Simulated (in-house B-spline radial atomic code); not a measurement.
# Pa⁺: excited configurations

How much energy does it take to promote electrons of Pa⁺ to other shells? Each configuration is solved by itself and compared with the reference.

Program: in-house B-spline radial atomic code version 1. Level of theory: scalar-relativistic (spin-free one-electron X2C) HSE06, spin-polarised, spherical density, exact exchange averaged over the configuration, Fermi nucleus, basis-set limit. These are calculated values, not measurements, unless marked.

## Step 1: Starting point

* element: protactinium (Z = 91)
* charge: +1
* electrons: 90
* configuration: [Rn] 5f2 7s2
* Hamiltonian: scalar-relativistic (X2C)
* nucleus: Fermi, rms radius 5.700 fm

The outer shells:

[Rn] 5f2 7s2
```
[Rn] core
5f [↑ ][↑ ][  ][  ][  ][  ][  ]
7s [↑↓]
```

Where spins are not typed, each open shell is filled with up spins first.

Settings, as recorded:

```ini
Z = 91
electrons = 90.0
configuration = [Rn] 5f2 7s2
hamiltonian = x2c
method = hse06
spin_polarised = True
nucleus = fermi
rms_radius = 5.699522479557397
mass_number = 231
atomic_mass = 231.0358825
speed_of_light = 137.035999084
exact_exchange = averaged over the configuration
```

The reference is known from an earlier run: -27214.201872 hartree in all. Up to eight levels, counted from the top:

```csv
orbital,occupation,energy (eV),<r> (bohr)
5d down,5,-102.67,0.9071
6s up,1,-55.577,1.514
6s down,1,-54.321,1.519
6p up,3,-31.438,1.840
6p down,3,-30.430,1.855
5f up,2,-11.067,1.528
7s up,1,-10.045,3.771
7s down,1,-9.850,3.812
```

## Step 2: Run with [Xe] 4f14 5d9 5f2 6s2 6p6 7s2 7f1

Settings: those of step 1 with these lines changed.

```diff
@@ -2,3 +2,3 @@
 electrons = 90.0
-configuration = [Rn] 5f2 7s2
+configuration = [Xe] 4f14 5d9 5f2 6s2 6p6 7s2 7f1
 hamiltonian = x2c
```

On the command line:

```
> python run_scf.py task.json out
```

The settings of every run stand in task.json; they run in order.

Results of the run (chosen fields of its result record, rounded):

```text
{
  "status": "converged",
  "iterations": 15,
  "energy [hartree]": {"total": -27210.3423364, "kinetic": 33139.9963338, "nuclear": -70011.4361014, "coulomb": 10135.1873295, "exact_exchange": -115.216341922, "xc": -358.873556233},
  "orbitals [hartree, bohr; first row names the columns]": [
    ["name", "occ", "eps", "<r>"],
    ["1s up", 1.0, -4139.8271, 0.01294],
    ["1s down", 1.0, -4139.827, 0.01294],
    ["2s up", 1.0, -772.92221, 0.057245],
    ["2s down", 1.0, -772.91284, 0.057245],
    ["2p up", 3.0, -649.9076, 0.053298],
    ["2p down", 3.0, -649.89887, 0.053297],
    ["3s up", 1.0, -195.87401, 0.14955],
    ["3s down", 1.0, -195.8616, 0.14954],
    ["3p up", 3.0, -161.32637, 0.15303],
    ["3p down", 3.0, -161.31277, 0.15302],
    ["3d up", 5.0, -128.57131, 0.14019],
    ["3d down", 5.0, -128.55511, 0.14018],
    ["4s up", 1.0, -50.614303, 0.32573],
    ["4s down", 1.0, -50.599478, 0.32576],
    ["4p up", 3.0, -39.198227, 0.34879],
    ["4p down", 3.0, -39.184929, 0.3488],
    ["4d up", 5.0, -26.851853, 0.36391],
    ["4d down", 5.0, -26.835193, 0.36399],
    ["5s up", 1.0, -11.931353, 0.68324],
    ["5s down", 1.0, -11.852888, 0.68181],
    ["5p up", 3.0, -8.3729497, 0.7638],
    ["5p down", 3.0, -8.2714819, 0.76221],
    ["4f up", 7.0, -13.986913, 0.36215],
    ["4f down", 7.0, -13.967065, 0.36201],
    ["5d up", 5.0, -4.3632112, 0.89936],
    ["5d down", 4.0, -4.260779, 0.89842],
    ["5f up", 2.0, -0.83376288, 1.3595],
    ["6s up", 1.0, -2.4382611, 1.4768],
    ["6s down", 1.0, -2.3755212, 1.4872],
    ["6p up", 3.0, -1.4954775, 1.7674],
    ["6p down", 3.0, -1.4509548, 1.7853],
    ["7s up", 1.0, -0.55254419, 3.4069],
    ["7s down", 1.0, -0.54104664, 3.4338],
    ["7f up", 1.0, -0.073668913, 13.461]
  ],
  "sum_r [bohr^k]": {"-1": 809.2466, "1": 65.20876, "2": 279.2161},
  "energy_minus_base [hartree]": 3.85953542
}
```

Run time: 3.2 s. Hardware: 1 thread, shared host.

energy_minus_base is the energy less that of the reference run.

## Step 3: Run with [Rn] 5f1 7s2 8s1

Settings: those of step 2 with these lines changed.

```diff
@@ -2,3 +2,3 @@
 electrons = 90.0
-configuration = [Xe] 4f14 5d9 5f2 6s2 6p6 7s2 7f1
+configuration = [Rn] 5f1 7s2 8s1
 hamiltonian = x2c
```

Results of the run:

```text
{
  "status": "converged",
  "iterations": 12,
  "energy [hartree]": {"total": -27213.8565683, "kinetic": 33143.4363623, "nuclear": -70037.3774466, "coulomb": 10154.6671625, "exact_exchange": -115.475268988, "xc": -359.107377496},
  "orbitals [hartree, bohr; first row names the columns]": [
    ["name", "occ", "eps", "<r>"],
    ["1s up", 1.0, -4139.5382, 0.01294],
    ["1s down", 1.0, -4139.538, 0.01294],
    ["2s up", 1.0, -772.63267, 0.057246],
    ["2s down", 1.0, -772.63255, 0.057246],
    ["2p up", 3.0, -649.61711, 0.053299],
    ["2p down", 3.0, -649.61705, 0.053299],
    ["3s up", 1.0, -195.61646, 0.14955],
    ["3s down", 1.0, -195.61242, 0.14955],
    ["3p up", 3.0, -161.06849, 0.15303],
    ["3p down", 3.0, -161.0642, 0.15303],
    ["3d up", 5.0, -128.30874, 0.14019],
    ["3d down", 5.0, -128.30492, 0.14019],
    ["4s up", 1.0, -50.366423, 0.32577],
    ["4s down", 1.0, -50.363743, 0.32577],
    ["4p up", 3.0, -38.951905, 0.34884],
    ["4p down", 3.0, -38.949719, 0.34884],
    ["4d up", 5.0, -26.605638, 0.36399],
    ["4d down", 5.0, -26.603254, 0.36399],
    ["5s up", 1.0, -11.702671, 0.68414],
    ["5s down", 1.0, -11.688845, 0.68373],
    ["5p up", 3.0, -8.1531428, 0.76572],
    ["5p down", 3.0, -8.1339501, 0.76504],
    ["4f up", 7.0, -13.741333, 0.36231],
    ["4f down", 7.0, -13.73652, 0.36231],
    ["5d up", 5.0, -4.160292, 0.90492],
    ["5d down", 5.0, -4.1321688, 0.9038],
    ["6s up", 1.0, -2.3225642, 1.4919],
    ["6s down", 1.0, -2.2971646, 1.4949],
    ["6p up", 3.0, -1.4017233, 1.7912],
    ["6p down", 3.0, -1.3816103, 1.7971],
    ["5f up", 1.0, -0.69590425, 1.4158],
    ["7s up", 1.0, -0.49326462, 3.4401],
    ["7s down", 1.0, -0.48637866, 3.4708],
    ["8s up", 1.0, -0.17603421, 7.4322]
  ],
  "sum_r [bohr^k]": {"-1": 809.531, "1": 59.05041, "2": 135.5598},
  "energy_minus_base [hartree]": 0.345303527
}
```

Run time: 3 s. Hardware: 1 thread, shared host.

## Step 4: [Xe] 4f14 5d9 5f2 6s2 6p6 7s2 8d1

Settings: those of step 3 with these lines changed.

```diff
@@ -2,3 +2,3 @@
 electrons = 90.0
-configuration = [Rn] 5f1 7s2 8s1
+configuration = [Xe] 4f14 5d9 5f2 6s2 6p6 7s2 8d1
 hamiltonian = x2c
```

Results of the run:

```text
{
  "status": "converged",
  "iterations": 12,
  "energy [hartree]": {"total": -27210.3593568, "kinetic": 33140.0140215, "nuclear": -70011.6984999, "coulomb": 10135.4178502, "exact_exchange": -115.216956033, "xc": -358.875772473},
  "orbitals [hartree, bohr; first row names the columns]": [
    ["name", "occ", "eps", "<r>"],
    ["1s up", 1.0, -4139.8242, 0.01294],
    ["1s down", 1.0, -4139.8241, 0.01294],
    ["2s up", 1.0, -772.9194, 0.057245],
    ["2s down", 1.0, -772.90997, 0.057245],
    ["2p up", 3.0, -649.90477, 0.053298],
    ["2p down", 3.0, -649.89599, 0.053297],
    ["3s up", 1.0, -195.87141, 0.14955],
    ["3s down", 1.0, -195.85903, 0.14954],
    ["3p up", 3.0, -161.32377, 0.15303],
    ["3p down", 3.0, -161.31019, 0.15302],
    ["3d up", 5.0, -128.5687, 0.14019],
    ["3d down", 5.0, -128.5525, 0.14018],
    ["4s up", 1.0, -50.611754, 0.32573],
    ["4s down", 1.0, -50.596907, 0.32576],
    ["4p up", 3.0, -39.195679, 0.34879],
    ["4p down", 3.0, -39.182356, 0.3488],
    ["4d up", 5.0, -26.849318, 0.36391],
    ["4d down", 5.0, -26.83262, 0.36399],
    ["5s up", 1.0, -11.928881, 0.68324],
    ["5s down", 1.0, -11.850394, 0.68181],
    ["5p up", 3.0, -8.3704243, 0.76379],
    ["5p down", 3.0, -8.2689945, 0.76221],
    ["4f up", 7.0, -13.984366, 0.36216],
    ["4f down", 7.0, -13.964523, 0.36201],
    ["5d up", 5.0, -4.3605891, 0.89935],
    ["5d down", 4.0, -4.2582575, 0.89841],
    ["5f up", 2.0, -0.83122948, 1.3609],
    ["6s up", 1.0, -2.435987, 1.477],
    ["6s down", 1.0, -2.3728125, 1.4873],
    ["6p up", 3.0, -1.4935413, 1.7674],
    ["6p down", 3.0, -1.4484411, 1.7857],
    ["7s up", 1.0, -0.5499094, 3.407],
    ["7s down", 1.0, -0.53912097, 3.4335],
    ["8d up", 1.0, -0.089504953, 12.71]
  ],
  "sum_r [bohr^k]": {"-1": 809.2495, "1": 64.46151, "2": 254.2789},
  "energy_minus_base [hartree]": 3.84251503
}
```

Wall time 2.8 s (1 thread, shared host).

## Step 5: Run with [Xe] 4f14 5d9 5f2 6s2 6p6 6f1 7s2

Settings: those of step 4 with these lines changed.

```diff
@@ -2,3 +2,3 @@
 electrons = 90.0
-configuration = [Xe] 4f14 5d9 5f2 6s2 6p6 7s2 8d1
+configuration = [Xe] 4f14 5d9 5f2 6s2 6p6 6f1 7s2
 hamiltonian = x2c
```

Results of the run:

```text
{
  "status": "converged",
  "iterations": 11,
  "energy [hartree]": {"total": -27210.3888993, "kinetic": 33140.0260849, "nuclear": -70016.5345559, "coulomb": 10140.234433, "exact_exchange": -115.216149382, "xc": -358.898711969},
  "orbitals [hartree, bohr; first row names the columns]": [
    ["name", "occ", "eps", "<r>"],
    ["1s up", 1.0, -4139.7709, 0.01294],
    ["1s down", 1.0, -4139.7708, 0.01294],
    ["2s up", 1.0, -772.86582, 0.057245],
    ["2s down", 1.0, -772.85645, 0.057245],
    ["2p up", 3.0, -649.85121, 0.053298],
    ["2p down", 3.0, -649.84249, 0.053297],
    ["3s up", 1.0, -195.81751, 0.14955],
    ["3s down", 1.0, -195.80508, 0.14954],
    ["3p up", 3.0, -161.26988, 0.15303],
    ["3p down", 3.0, -161.25625, 0.15302],
    ["3d up", 5.0, -128.51482, 0.14019],
    ["3d down", 5.0, -128.4986, 0.14018],
    ["4s up", 1.0, -50.557803, 0.32573],
    ["4s down", 1.0, -50.542976, 0.32576],
    ["4p up", 3.0, -39.14174, 0.34879],
    ["4p down", 3.0, -39.128438, 0.3488],
    ["4d up", 5.0, -26.795369, 0.36391],
    ["4d down", 5.0, -26.778702, 0.36399],
    ["5s up", 1.0, -11.874881, 0.68325],
    ["5s down", 1.0, -11.796357, 0.68181],
    ["5p up", 3.0, -8.3165377, 0.7638],
    ["5p down", 3.0, -8.2149717, 0.76222],
    ["4f up", 7.0, -13.930431, 0.36215],
    ["4f down", 7.0, -13.910559, 0.36201],
    ["5d up", 5.0, -4.3068644, 0.89937],
    ["5d down", 4.0, -4.2043014, 0.89843],
    ["5f up", 2.0, -0.77752323, 1.3582],
    ["6s up", 1.0, -2.3819121, 1.4768],
    ["6s down", 1.0, -2.3191757, 1.4872],
    ["6p up", 3.0, -1.439146, 1.7673],
    ["6p down", 3.0, -1.3945716, 1.785],
    ["6f up", 1.0, -0.09975489, 7.4023],
    ["7s up", 1.0, -0.49978514, 3.4542],
    ["7s down", 1.0, -0.48563234, 3.4646]
  ],
  "sum_r [bohr^k]": {"-1": 809.3026, "1": 59.22442, "2": 137.695},
  "energy_minus_base [hartree]": 3.81297247
}
```

It took 3 s on 1 thread, shared host.

## Step 6: Run with [Rn] 5f1 6f1 7s2

Settings: those of step 5 with these lines changed.

```diff
@@ -2,3 +2,3 @@
 electrons = 90.0
-configuration = [Xe] 4f14 5d9 5f2 6s2 6p6 6f1 7s2
+configuration = [Rn] 5f1 6f1 7s2
 hamiltonian = x2c
```

Results of the run:

```text
{
  "status": "converged",
  "iterations": 11,
  "energy [hartree]": {"total": -27213.784084, "kinetic": 33143.3005488, "nuclear": -70036.9961181, "coulomb": 10154.4801043, "exact_exchange": -115.46828895, "xc": -359.100330075},
  "orbitals [hartree, bohr; first row names the columns]": [
    ["name", "occ", "eps", "<r>"],
    ["1s up", 1.0, -4139.5413, 0.01294],
    ["1s down", 1.0, -4139.5414, 0.01294],
    ["2s up", 1.0, -772.6352, 0.057246],
    ["2s down", 1.0, -772.63521, 0.057246],
    ["2p up", 3.0, -649.61971, 0.053299],
    ["2p down", 3.0, -649.61973, 0.053299],
    ["3s up", 1.0, -195.61859, 0.14955],
    ["3s down", 1.0, -195.61461, 0.14955],
    ["3p up", 3.0, -161.07069, 0.15303],
    ["3p down", 3.0, -161.06639, 0.15303],
    ["3d up", 5.0, -128.31096, 0.14019],
    ["3d down", 5.0, -128.30712, 0.14019],
    ["4s up", 1.0, -50.368449, 0.32577],
    ["4s down", 1.0, -50.365944, 0.32577],
    ["4p up", 3.0, -38.954012, 0.34884],
    ["4p down", 3.0, -38.951925, 0.34884],
    ["4d up", 5.0, -26.607748, 0.36399],
    ["4d down", 5.0, -26.605447, 0.36398],
    ["5s up", 1.0, -11.704477, 0.68415],
    ["5s down", 1.0, -11.690815, 0.68372],
    ["5p up", 3.0, -8.1551522, 0.76571],
    ["5p down", 3.0, -8.1358984, 0.76504],
    ["4f up", 7.0, -13.743455, 0.36231],
    ["4f down", 7.0, -13.738661, 0.36231],
    ["5d up", 5.0, -4.1623291, 0.9049],
    ["5d down", 5.0, -4.1341312, 0.90381],
    ["6s up", 1.0, -2.3235016, 1.4918],
    ["6s down", 1.0, -2.2991637, 1.4946],
    ["6p up", 3.0, -1.4023024, 1.7896],
    ["6p down", 3.0, -1.383036, 1.7957],
    ["5f up", 1.0, -0.69434326, 1.4161],
    ["6f up", 1.0, -0.10332985, 7.4357],
    ["7s up", 1.0, -0.49435426, 3.4845],
    ["7s down", 1.0, -0.48527693, 3.4735]
  ],
  "sum_r [bohr^k]": {"-1": 809.5265, "1": 59.09183, "2": 138.1245},
  "energy_minus_base [hartree]": 0.417787783
}
```

It took 2.4 s on 1 thread, shared host.

## Step 7: Configuration [Xe] 4f14 5d10 5f2 6s2 6p5 7s2 8f1

Settings: those of step 6 with these lines changed.

```diff
@@ -2,3 +2,3 @@
 electrons = 90.0
-configuration = [Rn] 5f1 6f1 7s2
+configuration = [Xe] 4f14 5d10 5f2 6s2 6p5 7s2 8f1
 hamiltonian = x2c
```

Results of the run:

```text
{
  "status": "converged",
  "iterations": 14,
  "energy [hartree]": {"total": -27213.0156588, "kinetic": 33141.9605186, "nuclear": -70034.4014964, "coulomb": 10154.0155831, "exact_exchange": -115.405572102, "xc": -359.184691937},
  "orbitals [hartree, bohr; first row names the columns]": [
    ["name", "occ", "eps", "<r>"],
    ["1s up", 1.0, -4139.567, 0.01294],
    ["1s down", 1.0, -4139.565, 0.01294],
    ["2s up", 1.0, -772.64251, 0.057245],
    ["2s down", 1.0, -772.64163, 0.057245],
    ["2p up", 3.0, -649.62868, 0.053298],
    ["2p down", 3.0, -649.62703, 0.053298],
    ["3s up", 1.0, -195.61164, 0.14955],
    ["3s down", 1.0, -195.60281, 0.14955],
    ["3p up", 3.0, -161.06416, 0.15303],
    ["3p down", 3.0, -161.05438, 0.15303],
    ["3d up", 5.0, -128.30485, 0.14019],
    ["3d down", 5.0, -128.29653, 0.14019],
    ["4s up", 1.0, -50.362645, 0.32577],
    ["4s down", 1.0, -50.355417, 0.32578],
    ["4p up", 3.0, -38.948484, 0.34884],
    ["4p down", 3.0, -38.941819, 0.34885],
    ["4d up", 5.0, -26.602365, 0.364],
    ["4d down", 5.0, -26.595918, 0.36398],
    ["5s up", 1.0, -11.706205, 0.68473],
    ["5s down", 1.0, -11.674058, 0.68402],
    ["5p up", 3.0, -8.16395, 0.76702],
    ["5p down", 3.0, -8.1215802, 0.7659],
    ["4f up", 7.0, -13.738236, 0.36233],
    ["4f down", 7.0, -13.727311, 0.36231],
    ["5d up", 5.0, -4.1876342, 0.90895],
    ["5d down", 5.0, -4.1268796, 0.90515],
    ["5f up", 2.0, -0.75314499, 1.4457],
    ["6s up", 1.0, -2.3942707, 1.5],
    ["6s down", 1.0, -2.2983132, 1.5026],
    ["6p up", 3.0, -1.4842813, 1.799],
    ["6p down", 2.0, -1.4116537, 1.8182],
    ["7s up", 1.0, -0.57496936, 3.425],
    ["7s down", 1.0, -0.55879661, 3.4781],
    ["8f up", 1.0, -0.053784057, 20.82]
  ],
  "sum_r [bohr^k]": {"-1": 809.4979, "1": 72.22443, "2": 560.3212},
  "energy_minus_base [hartree]": 1.18621299
}
```

It took 7.5 s on 1 thread, shared host.

## Step 8: The excitation energies

| net move | configuration | 2|M_S|+1 | energy above the reference (eV) | largest <r> (bohr) |
| --- | --- | --- | --- | --- |
| 5f → 8s | [Rn] 5f1 7s2 8s1 | 3 | 9.396 | 7.43 |
| 5f → 6f | [Rn] 5f1 6f1 7s2 | 3 | 11.369 | 7.44 |
| 6p → 8f | [Xe] 4f14 5d10 5f2 6s2 6p5 7s2 8f1 | 5 | 32.278 | 20.8 |
| 5d → 6f | [Xe] 4f14 5d9 5f2 6s2 6p6 6f1 7s2 | 5 | 103.76 | 7.40 |
| 5d → 8d | [Xe] 4f14 5d9 5f2 6s2 6p6 7s2 8d1 | 5 | 104.56 | 12.7 |
| 5d → 7f | [Xe] 4f14 5d9 5f2 6s2 6p6 7s2 7f1 | 5 | 105.02 | 13.5 |

The energies run from 9.396 eV (5f → 8s) to 105.02 eV (5d → 7f). 4 of them lie more than 60 % above minus the reference's highest level (9.850 eV), in the range where a state can decay by emitting an electron. Two partly filled shells share a symmetry and can mix in the average, which may lower the energy, for: 5f → 6f; 6p → 8f; 5d → 6f; 5d → 7f. The reference has 2|M_S|+1 = 3; 4 of the configurations differ from it in spin. These are spherical averages at the typed spins, not spectroscopic levels.
